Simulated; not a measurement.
**RaSi2 (fluorite): from the first guess to the electronic structure**

Aim: bring RaSi2 (fluorite) to zero pressure, then compute its bands, density of states and charges. This structure was made by substitution into a known type, so it needn't be the compound's stable form.

Method: DFT PBEsol, scalar-relativistic, plane waves, PAW.

## (1) The starting structure

The structure is cubic, space group Fm-3m (No. 225). Conventional cell: a = 7.527 Å, b = 7.527 Å, c = 7.527 Å, α = 90.00°, β = 90.00°, γ = 90.00°. Ra (site symmetry m-3m) has 8 Si at 3.26 Å as nearest neighbours. Around Si (site symmetry -43m) lie 4 Ra at 3.26 Å.

As a file:

```xyz
3
Lattice="0.0000 3.7636 3.7636 3.7636 0.0000 3.7636 3.7636 3.7636 0.0000" Properties=species:S:1:pos:R:3 pbc="T T T"
Ra    0.0000    0.0000    0.0000
Si    1.8818    1.8818    1.8818
Si    5.6455    5.6455    5.6455
```

## (2) The first run (PBEsol, 4×4×4 mesh)

Contents of input.yaml:

```yaml
crystal:
  lattice:
    - [0.0, 3.7636421628, 3.7636421628]
    - [3.7636421628, 0.0, 3.7636421628]
    - [3.7636421628, 3.7636421628, 0.0]
  atoms:
    - { symbol: Ra, position: [0.0, 0.0, 0.0] }
    - { symbol: Si, position: [0.25, 0.25, 0.25] }
    - { symbol: Si, position: [0.75, 0.75, 0.75] }
basis:
  ecutwfc: 600
  ecutrho_ratio: 5
kpoints:
  mp_grid: { grid: [4, 4, 4] }
hamiltonian:
  xc: pbesol
scf:
  occupations: { method: gaussian, width: 0.05 }
output:
  forces: true
  stress: true
  eigenvalues: true
```

Started as:

```bash
dft run input.yaml --threads 4 --pin off --max-ram 4096MiB --backend cpu --events-out ev --progress --plain --runs-dir out
```

Standard output (excerpt; [...] marks lines left out):

```text
Warning: RAYON_NUM_THREADS=4 ignored (pool sized by the plan → 4); use --threads N
[...]
Pseudopotentials: kind: paw
Pseudopotential: Ra, paw, valence charge 20, recommended cutoff 540 eV (normal), Ra.paw
Pseudopotential: Si, paw, valence charge 4, recommended cutoff 420 eV (normal), Si.paw
Functional definition: PBEsol
[...]
Crystal: 3 atoms, lattice volume = 106.624 Å³
Basis set: ecut = 600 eV, 3527 PW (Γ), exchange–correlation on 96×96×96 points (8 copies of the dense FFT grid, shifted against one another)
Bands: 18, of which v1, the nominal top of the filled ones, is band 14 counted from 1 (13 counted from 0)
Symmetry: 48 space group operations
Space group: Fm-3m (ITA 225), of the structure as read, at distance tolerance 4.7e-5 Å
k-points: 8 of 64
[...]
SCF iter   1: F=—  HF=-16425.886509 eV  |F-HF|=—  |Δ(HF+E_count)|=         —  Δρ=1.58e-2  dr2=6.85e-1  ethr=3.10e-3  ⟨swp⟩=7.5  Hψ=864  notcnv=0
[...]
SCF iter   6: F=-16425.606579 eV  HF=-16425.606579 eV  |F-HF|=1.16e-9  |Δ(HF+E_count)|=   5.77e-7  Δρ=3.99e-6  dr2=1.13e-8  ethr=3.57e-10  ⟨swp⟩=7.9  Hψ=857  notcnv=0
[...]
SCF converged after 6 iterations
Free energy (F): -16425.606579 eV
[...]
E sigma→0 (E₀):  -16425.603247 eV
Entropy (-TS):   -0.006664 eV (-2.221 meV/atom)
Fermi energy:    5.940888 eV
[...]
--- Forces (eV/Å), atoms counted from 1 ---
  atom   1  Ra    -0.00000000     0.00000000     0.00000000
  atom   2  Si     0.00000000     0.00000000    -0.00000000
  atom   3  Si     0.00000000    -0.00000000     0.00000000
[...]
--- Stress (GPa, compression-positive) ---
       -1.837960      -0.000000       0.000000
        0.000000      -1.837960       0.000000
        0.000000       0.000000      -1.837960
  P = ⅓ Tr σ = -1.8380 GPa (-18.380 kbar)
--- Band table (eV; the first three rows and the last of 8) ---
  k-point 0: bands = ["-56.8260", "-56.8260", "-56.8211", "-56.8211", "-56.8211", "-22.9390", "-4.8593", "-4.8593", "-4.8593", "-1.8033", "0.7310", "4.3652", "4.3652", "4.3652", "7.7374", "7.7374", "7.7374", "8.9061"]
[...]
```

Run time: 1.3 s. Hardware: 4 threads of Arm Neoverse V1, shared host; peak memory 0.57 GiB.

This gives: volume 35.541 Å³/atom, pressure -1.84 GPa, metallic.

## (3) Stepping to 35.106 Å³/atom (PBEsol, 4×4×4 mesh)

input.yaml, as its differences from that of step 2:

```diff
@@ -2,5 +2,5 @@
   lattice:
-    - [0.0, 3.7636421628, 3.7636421628]
-    - [3.7636421628, 0.0, 3.7636421628]
-    - [3.7636421628, 3.7636421628, 0.0]
+    - [0.0, 3.74820689, 3.74820689]
+    - [3.74820689, 0.0, 3.74820689]
+    - [3.74820689, 3.74820689, 0.0]
   atoms:
```

Started as:

```bash
dft run input.yaml --threads 4 --pin off --max-ram 4096MiB --backend cpu --events-out ev --progress --plain --runs-dir out
```

Standard output (excerpt; [...] marks lines left out):

```text
Warning: RAYON_NUM_THREADS=4 ignored (pool sized by the plan → 4); use --threads N
[...]
[... 4 set-up lines as earlier in the session ...]
[...]
Crystal: 3 atoms, lattice volume = 105.318 Å³
Basis set: ecut = 600 eV, 3527 PW (Γ), exchange–correlation on 96×96×96 points (8 copies of the dense FFT grid, shifted against one another)
Bands: 18, of which v1, the nominal top of the filled ones, is band 14 counted from 1 (13 counted from 0)
[... 2 set-up lines as earlier in the session ...]
k-points: 8 of 64
[...]
SCF iter   1: F=—  HF=-16425.898791 eV  |F-HF|=—  |Δ(HF+E_count)|=         —  Δρ=1.58e-2  dr2=6.80e-1  ethr=3.10e-3  ⟨swp⟩=7.6  Hψ=868  notcnv=0
[...]
SCF iter   6: F=-16425.620597 eV  HF=-16425.620597 eV  |F-HF|=1.03e-9  |Δ(HF+E_count)|=   5.52e-7  Δρ=3.98e-6  dr2=1.12e-8  ethr=3.57e-10  ⟨swp⟩=7.8  Hψ=816  notcnv=0
[...]
SCF converged after 6 iterations
Free energy (F): -16425.620597 eV
[...]
E sigma→0 (E₀):  -16425.617210 eV
Entropy (-TS):   -0.006774 eV (-2.258 meV/atom)
Fermi energy:    6.058750 eV
[...]
--- Forces (eV/Å), atoms counted from 1 ---
  atom   1  Ra    -0.00000000     0.00000000    -0.00000000
  atom   2  Si     0.00000000     0.00000000    -0.00000000
  atom   3  Si     0.00000000     0.00000000     0.00000000
[...]
--- Stress (GPa, compression-positive) ---
       -1.599376      -0.000000      -0.000000
       -0.000000      -1.599376       0.000000
       -0.000000      -0.000000      -1.599376
  P = ⅓ Tr σ = -1.5994 GPa (-15.994 kbar)
--- Band table (eV; the first three rows and the last of 8) ---
  k-point 0: bands = ["-56.6838", "-56.6838", "-56.6790", "-56.6790", "-56.6790", "-22.8034", "-4.7331", "-4.7331", "-4.7331", "-1.7170", "0.8643", "4.4547", "4.4547", "4.4547", "7.8702", "7.8702", "7.8702", "9.0150"]
[...]
```

Wall time 0.78 s (4 threads of Arm Neoverse V1, shared host); peak memory 0.56 GiB.

Read off: volume 35.106 Å³/atom, pressure -1.60 GPa, a metal on this mesh.

## (4) Stepping to 33.351 Å³/atom (PBEsol, 4×4×4 mesh)

input.yaml, as its differences from that of step 3:

```diff
@@ -2,5 +2,5 @@
   lattice:
-    - [0.0, 3.74820689, 3.74820689]
-    - [3.74820689, 0.0, 3.74820689]
-    - [3.74820689, 3.74820689, 0.0]
+    - [0.0, 3.6846656844, 3.6846656844]
+    - [3.6846656844, 0.0, 3.6846656844]
+    - [3.6846656844, 3.6846656844, 0.0]
   atoms:
```

Started as:

```bash
dft run input.yaml --threads 4 --pin off --max-ram 4096MiB --backend cpu --events-out ev --progress --plain --runs-dir out
```

Standard output (excerpt; [...] marks lines left out):

```text
Warning: RAYON_NUM_THREADS=4 ignored (pool sized by the plan → 4); use --threads N
[...]
[... 4 set-up lines as earlier in the session ...]
[...]
Crystal: 3 atoms, lattice volume = 100.052 Å³
Basis set: ecut = 600 eV, 3383 PW (Γ), exchange–correlation on 96×96×96 points (8 copies of the dense FFT grid, shifted against one another)
Bands: 18, of which v1, the nominal top of the filled ones, is band 14 counted from 1 (13 counted from 0)
[... 1 set-up line as earlier in the session ...]
Space group: Fm-3m (ITA 225), of the structure as read, at distance tolerance 4.6e-5 Å
k-points: 8 of 64
[...]
SCF iter   1: F=—  HF=-16425.924591 eV  |F-HF|=—  |Δ(HF+E_count)|=         —  Δρ=1.61e-2  dr2=6.53e-1  ethr=3.10e-3  ⟨swp⟩=7.2  Hψ=847  notcnv=0
[...]
SCF iter   6: F=-16425.655339 eV  HF=-16425.655339 eV  |F-HF|=2.82e-9  |Δ(HF+E_count)|=   4.49e-7  Δρ=3.66e-6  dr2=7.43e-9  ethr=3.57e-10  ⟨swp⟩=8.0  Hψ=823  notcnv=0
[...]
SCF converged after 6 iterations
Free energy (F): -16425.655339 eV
[...]
E sigma→0 (E₀):  -16425.653350 eV
Entropy (-TS):   -0.003977 eV (-1.326 meV/atom)
Fermi energy:    6.563377 eV
[...]
--- Forces (eV/Å), atoms counted from 1 ---
  atom   1  Ra    -0.00000000    -0.00000000     0.00000000
  atom   2  Si     0.00000000     0.00000000    -0.00000000
  atom   3  Si     0.00000000     0.00000000     0.00000000
[...]
--- Stress (GPa, compression-positive) ---
       -0.435682       0.000000      -0.000000
        0.000000      -0.435682      -0.000000
       -0.000000      -0.000000      -0.435682
  P = ⅓ Tr σ = -0.4357 GPa (-4.357 kbar)
--- Band table (eV; the first three rows and the last of 8) ---
  k-point 0: bands = ["-56.0794", "-56.0794", "-56.0752", "-56.0752", "-56.0752", "-22.2289", "-4.1989", "-4.1989", "-4.1989", "-1.3438", "1.4366", "4.8393", "4.8393", "4.8393", "8.4357", "8.4357", "8.4357", "9.4799"]
[...]
```

Wall time 0.78 s (4 threads of Arm Neoverse V1, shared host); peak memory 0.56 GiB.

Result: volume 33.351 Å³/atom, pressure -0.44 GPa, no gap.

## (5) Next volume: 32.804 Å³/atom (PBEsol, 4×4×4 mesh)

input.yaml, as its differences from that of step 4:

```diff
@@ -2,5 +2,5 @@
   lattice:
-    - [0.0, 3.6846656844, 3.6846656844]
-    - [3.6846656844, 0.0, 3.6846656844]
-    - [3.6846656844, 3.6846656844, 0.0]
+    - [0.0, 3.6644321171, 3.6644321171]
+    - [3.6644321171, 0.0, 3.6644321171]
+    - [3.6644321171, 3.6644321171, 0.0]
   atoms:
```

Started as:

```bash
dft run input.yaml --threads 4 --pin off --max-ram 4096MiB --backend cpu --events-out ev --progress --plain --runs-dir out
```

Standard output (excerpt; [...] marks lines left out):

```text
Warning: RAYON_NUM_THREADS=4 ignored (pool sized by the plan → 4); use --threads N
[...]
[... 4 set-up lines as earlier in the session ...]
[...]
Crystal: 3 atoms, lattice volume = 98.412 Å³
Basis set: ecut = 600 eV, 3287 PW (Γ), exchange–correlation on 96×96×96 points (8 copies of the dense FFT grid, shifted against one another)
Bands: 18, of which v1, the nominal top of the filled ones, is band 14 counted from 1 (13 counted from 0)
[... 2 set-up lines as earlier in the session ...]
k-points: 8 of 64
[...]
SCF iter   1: F=—  HF=-16425.923151 eV  |F-HF|=—  |Δ(HF+E_count)|=         —  Δρ=1.62e-2  dr2=6.44e-1  ethr=3.10e-3  ⟨swp⟩=7.1  Hψ=843  notcnv=0
[...]
SCF iter   6: F=-16425.657380 eV  HF=-16425.657380 eV  |F-HF|=2.69e-9  |Δ(HF+E_count)|=   4.18e-7  Δρ=3.46e-6  dr2=6.07e-9  ethr=3.57e-10  ⟨swp⟩=7.9  Hψ=822  notcnv=0
[...]
SCF converged after 6 iterations
Free energy (F): -16425.657380 eV
[...]
E sigma→0 (E₀):  -16425.655650 eV
Entropy (-TS):   -0.003460 eV (-1.153 meV/atom)
Fermi energy:    6.726988 eV
[...]
--- Forces (eV/Å), atoms counted from 1 ---
  atom   1  Ra    -0.00000000     0.00000000     0.00000000
  atom   2  Si     0.00000000     0.00000000     0.00000000
  atom   3  Si    -0.00000000     0.00000000     0.00000000
[...]
--- Stress (GPa, compression-positive) ---
        0.047611       0.000000      -0.000000
       -0.000000       0.047611      -0.000000
        0.000000      -0.000000       0.047611
  P = ⅓ Tr σ = 0.0476 GPa (0.476 kbar)
--- Band table (eV; the first three rows and the last of 8) ---
  k-point 0: bands = ["-55.8802", "-55.8802", "-55.8761", "-55.8761", "-55.8761", "-22.0401", "-4.0231", "-4.0231", "-4.0231", "-1.2173", "1.6291", "4.9685", "4.9685", "4.9685", "8.6235", "8.6235", "8.6235", "9.6342"]
[...]
```

Wall time 0.76 s (4 threads of Arm Neoverse V1, shared host); peak memory 0.55 GiB.

In short: volume 32.804 Å³/atom, pressure 0.05 GPa, a metal on this mesh.

## (6) The same volume on a finer mesh

input.yaml, as its differences from that of step 5:

```diff
@@ -13,3 +13,3 @@
 kpoints:
-  mp_grid: { grid: [4, 4, 4] }
+  mp_grid: { grid: [8, 8, 8] }
 hamiltonian:
```

Started as:

```bash
dft run input.yaml --threads 4 --pin off --max-ram 4096MiB --backend cpu --events-out ev --progress --plain --runs-dir out
```

Standard output (excerpt; [...] marks lines left out):

```text
Warning: RAYON_NUM_THREADS=4 ignored (pool sized by the plan → 4); use --threads N
[...]
[... 4 set-up lines as earlier in the session ...]
[...]
Crystal: 3 atoms, lattice volume = 98.412 Å³
Basis set: ecut = 600 eV, 3287 PW (Γ), exchange–correlation on 96×96×96 points (8 copies of the dense FFT grid, shifted against one another)
Bands: 18, of which v1, the nominal top of the filled ones, is band 14 counted from 1 (13 counted from 0)
[... 2 set-up lines as earlier in the session ...]
k-points: 29 of 512
[...]
SCF iter   1: F=—  HF=-16425.878032 eV  |F-HF|=—  |Δ(HF+E_count)|=         —  Δρ=1.63e-2  dr2=6.52e-1  ethr=3.10e-3  ⟨swp⟩=7.4  Hψ=3120  notcnv=0
[...]
SCF iter   6: F=-16425.611064 eV  HF=-16425.611064 eV  |F-HF|=1.31e-10  |Δ(HF+E_count)|=   4.54e-7  Δρ=3.20e-6  dr2=6.57e-9  ethr=3.57e-10  ⟨swp⟩=7.9  Hψ=3007  notcnv=0
[...]
SCF converged after 6 iterations
Free energy (F): -16425.611064 eV
[...]
E sigma→0 (E₀):  -16425.609626 eV
Entropy (-TS):   -0.002877 eV (-0.959 meV/atom)
Fermi energy:    6.745690 eV
[...]
--- Forces (eV/Å), atoms counted from 1 ---
  atom   1  Ra    -0.00000000    -0.00000000    -0.00000000
  atom   2  Si    -0.00000000     0.00000000     0.00000000
  atom   3  Si    -0.00000000     0.00000000     0.00000000
[...]
--- Stress (GPa, compression-positive) ---
        0.278868      -0.000000       0.000000
       -0.000000       0.278868       0.000000
        0.000000      -0.000000       0.278868
  P = ⅓ Tr σ = 0.2789 GPa (2.789 kbar)
--- Band table (eV; the first three rows and the last of 29) ---
  k-point 0: bands = ["-55.8721", "-55.8721", "-55.8670", "-55.8670", "-55.8670", "-22.0324", "-4.0160", "-4.0160", "-4.0160", "-1.2096", "1.6397", "4.9752", "4.9752", "4.9752", "8.6301", "8.6301", "8.6301", "9.6386"]
[...]
```

Run time: 1.6 s. Hardware: 4 threads of Arm Neoverse V1, shared host; peak memory 0.62 GiB.

Read off: volume 32.804 Å³/atom, pressure 0.28 GPa, a metal on this mesh.

## (7) Next volume: 32.935 Å³/atom

input.yaml, as its differences from that of step 6:

```diff
@@ -2,5 +2,5 @@
   lattice:
-    - [0.0, 3.6644321171, 3.6644321171]
-    - [3.6644321171, 0.0, 3.6644321171]
-    - [3.6644321171, 3.6644321171, 0.0]
+    - [0.0, 3.6693115265, 3.6693115265]
+    - [3.6693115265, 0.0, 3.6693115265]
+    - [3.6693115265, 3.6693115265, 0.0]
   atoms:
```

Started as:

```bash
dft run input.yaml --threads 4 --pin off --max-ram 4096MiB --backend cpu --events-out ev --progress --plain --runs-dir out
```

Standard output (excerpt; [...] marks lines left out):

```text
Warning: RAYON_NUM_THREADS=4 ignored (pool sized by the plan → 4); use --threads N
[...]
[... 4 set-up lines as earlier in the session ...]
[...]
Crystal: 3 atoms, lattice volume = 98.806 Å³
Basis set: ecut = 600 eV, 3287 PW (Γ), exchange–correlation on 96×96×96 points (8 copies of the dense FFT grid, shifted against one another)
Bands: 18, of which v1, the nominal top of the filled ones, is band 14 counted from 1 (13 counted from 0)
[... 2 set-up lines as earlier in the session ...]
k-points: 29 of 512
[...]
SCF iter   1: F=—  HF=-16425.879416 eV  |F-HF|=—  |Δ(HF+E_count)|=         —  Δρ=1.63e-2  dr2=6.55e-1  ethr=3.10e-3  ⟨swp⟩=7.3  Hψ=3097  notcnv=0
[...]
SCF iter   6: F=-16425.611600 eV  HF=-16425.611600 eV  |F-HF|=1.24e-10  |Δ(HF+E_count)|=   4.56e-7  Δρ=3.20e-6  dr2=6.48e-9  ethr=3.57e-10  ⟨swp⟩=7.9  Hψ=3005  notcnv=0
[...]
SCF converged after 6 iterations
Free energy (F): -16425.611600 eV
[...]
E sigma→0 (E₀):  -16425.610113 eV
Entropy (-TS):   -0.002973 eV (-0.991 meV/atom)
Fermi energy:    6.704955 eV
[...]
--- Forces (eV/Å), atoms counted from 1 ---
  atom   1  Ra    -0.00000000     0.00000000     0.00000000
  atom   2  Si     0.00000000     0.00000000    -0.00000000
  atom   3  Si    -0.00000000     0.00000000     0.00000000
[...]
--- Stress (GPa, compression-positive) ---
        0.157130      -0.000000       0.000000
       -0.000000       0.157130       0.000000
       -0.000000       0.000000       0.157130
  P = ⅓ Tr σ = 0.1571 GPa (1.571 kbar)
--- Band table (eV; the first three rows and the last of 29) ---
  k-point 0: bands = ["-55.9206", "-55.9206", "-55.9155", "-55.9155", "-55.9155", "-22.0783", "-4.0588", "-4.0588", "-4.0588", "-1.2404", "1.5929", "4.9437", "4.9437", "4.9437", "8.5845", "8.5845", "8.5845", "9.6010"]
[...]
```

It took 1.6 s on 4 threads of Arm Neoverse V1, shared host; peak memory 0.62 GiB.

Result: volume 32.935 Å³/atom, pressure 0.16 GPa, metallic.

## (8) Volume 33.109 Å³/atom

input.yaml, as its differences from that of step 7:

```diff
@@ -2,5 +2,5 @@
   lattice:
-    - [0.0, 3.6693115265, 3.6693115265]
-    - [3.6693115265, 0.0, 3.6693115265]
-    - [3.6693115265, 3.6693115265, 0.0]
+    - [0.0, 3.6757518826, 3.6757518826]
+    - [3.6757518826, 0.0, 3.6757518826]
+    - [3.6757518826, 3.6757518826, 0.0]
   atoms:
```

Started as:

```bash
dft run input.yaml --threads 4 --pin off --max-ram 4096MiB --backend cpu --events-out ev --progress --plain --runs-dir out
```

Standard output (excerpt; [...] marks lines left out):

```text
Warning: RAYON_NUM_THREADS=4 ignored (pool sized by the plan → 4); use --threads N
[...]
[... 4 set-up lines as earlier in the session ...]
[...]
Crystal: 3 atoms, lattice volume = 99.327 Å³
Basis set: ecut = 600 eV, 3287 PW (Γ), exchange–correlation on 96×96×96 points (8 copies of the dense FFT grid, shifted against one another)
Bands: 18, of which v1, the nominal top of the filled ones, is band 14 counted from 1 (13 counted from 0)
[... 2 set-up lines as earlier in the session ...]
k-points: 29 of 512
[...]
SCF iter   1: F=—  HF=-16425.880606 eV  |F-HF|=—  |Δ(HF+E_count)|=         —  Δρ=1.63e-2  dr2=6.57e-1  ethr=3.10e-3  ⟨swp⟩=7.3  Hψ=3105  notcnv=0
[...]
SCF iter   6: F=-16425.611854 eV  HF=-16425.611854 eV  |F-HF|=6.91e-11  |Δ(HF+E_count)|=   4.72e-7  Δρ=3.11e-6  dr2=6.36e-9  ethr=3.57e-10  ⟨swp⟩=7.6  Hψ=3009  notcnv=0
[...]
SCF converged after 6 iterations
Free energy (F): -16425.611854 eV
[...]
E sigma→0 (E₀):  -16425.610302 eV
Entropy (-TS):   -0.003104 eV (-1.035 meV/atom)
Fermi energy:    6.651526 eV
[...]
--- Forces (eV/Å), atoms counted from 1 ---
  atom   1  Ra    -0.00000000     0.00000000     0.00000000
  atom   2  Si    -0.00000000    -0.00000000    -0.00000000
  atom   3  Si     0.00000000    -0.00000000    -0.00000000
[...]
--- Stress (GPa, compression-positive) ---
       -0.000061      -0.000000       0.000000
       -0.000000      -0.000061      -0.000000
        0.000000       0.000000      -0.000061
  P = ⅓ Tr σ = -0.0001 GPa (-0.001 kbar)
--- Band table (eV; the first three rows and the last of 29) ---
  k-point 0: bands = ["-55.9843", "-55.9843", "-55.9791", "-55.9791", "-55.9791", "-22.1387", "-4.1150", "-4.1150", "-4.1150", "-1.2808", "1.5315", "4.9024", "4.9024", "4.9024", "8.5246", "8.5246", "8.5246", "9.5518"]
[...]
```

Wall time 1.6 s (4 threads of Arm Neoverse V1, shared host); peak memory 0.62 GiB.

Read off: volume 33.109 Å³/atom, pressure 0.00 GPa, metallic.

## (9) Pressure against volume so far

| step | level | mesh | relaxed | volume (Å³/atom) | pressure (GPa) |
| --- | --- | --- | --- | --- | --- |
| 2 | PBEsol | 4×4×4 | nothing | 35.541 | -1.84 |
| 3 | PBEsol | 4×4×4 | nothing | 35.106 | -1.60 |
| 4 | PBEsol | 4×4×4 | nothing | 33.351 | -0.44 |
| 5 | PBEsol | 4×4×4 | nothing | 32.804 | 0.05 |
| 6 | PBEsol | 8×8×8 | nothing | 32.804 | 0.28 |
| 7 | PBEsol | 8×8×8 | nothing | 32.935 | 0.16 |
| 8 | PBEsol | 8×8×8 | nothing | 33.109 | 0.00 |

The cell before and after:

| cell as typed | before | after | change |
| --- | --- | --- | --- |
| a (Å) | 5.323 | 5.198 | -2.3 % |
| b (Å) | 5.323 | 5.198 | -2.3 % |
| c (Å) | 5.323 | 5.198 | -2.3 % |
| volume (Å³/atom) | 35.541 | 33.109 | -6.8 % |
| shortest distance (Å) | 3.259 | 3.183 | -2.3 % |
| space group | Fm-3m | Fm-3m | same |

(Continued in part 2 of 2.)
